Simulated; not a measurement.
# LaSb (P6_3/mmc, relaxed from a wurtzite start): response to moved atoms and strain

Program: an electronic-structure code. Level of theory: DFT PBEsol, scalar-relativistic, plane waves, PAW. These are calculated values, not measurements.

**1. Starting point**

The structure is hexagonal, space group P6_3/mmc (No. 194). Conventional cell: a = 5.477 Å, b = 5.477 Å, c = 6.400 Å, α = 90.00°, β = 90.00°, γ = 120.00°. La (site symmetry -6m2) is surrounded by 5 Sb at 3.16 to 3.20 Å. Around Sb (site symmetry -6m2) lie 5 La at 3.16 to 3.20 Å.

As a file:

```cif
data_structure
_symmetry_space_group_name_H-M 'P 1'
_symmetry_Int_Tables_number 1
_cell_length_a 5.4774
_cell_length_b 5.4774
_cell_length_c 6.4002
_cell_angle_alpha 90.000
_cell_angle_beta 90.000
_cell_angle_gamma 120.000
_cell_volume 166.30
loop_
_atom_site_label
_atom_site_type_symbol
_atom_site_fract_x
_atom_site_fract_y
_atom_site_fract_z
_atom_site_occupancy
La1 La 0.66667 0.33333 0.06260 1
La2 La 0.33333 0.66667 0.56260 1
Sb1 Sb 0.66667 0.33333 0.56260 1
Sb2 Sb 0.33333 0.66667 0.06260 1
```

An earlier run at PBEsol left this cell at 41.574 Å³/atom and 0.08 GPa (8×8×4 mesh).

The changes: atom 1 (La) moved 0.12 Å along y; strain e4 = +0.02, atoms carried along.

**2. Atom 1 (La) moved 0.12 Å along y**

File input.yaml:

```yaml
crystal:
  lattice:
    - [5.4774250453, 0.0, 0.0]
    - [-2.7387125226, 4.7435892365, 0.0]
    - [0.0, 0.0, 6.4002341858]
  atoms:
    - { symbol: La, position: [0.6793153167, 0.3586306333, 0.0626] }
    - { symbol: La, position: [0.3333333333, 0.6666666667, 0.5626] }
    - { symbol: Sb, position: [0.6666666667, 0.3333333333, 0.5626] }
    - { symbol: Sb, position: [0.3333333333, 0.6666666667, 0.0626] }
basis:
  ecutwfc: 420
  ecutrho_ratio: 4
kpoints:
  mp_grid: { grid: [8, 8, 4] }
hamiltonian:
  xc: pbesol
scf:
  occupations: { method: gaussian, width: 0.05 }
output:
  forces: true
  stress: true
  eigenvalues: true
```

Q: Estimate wall time and peak memory on 4 threads of an x86-64 CPU, shared host.

About 8.1 s, with a peak of 0.67 GiB.
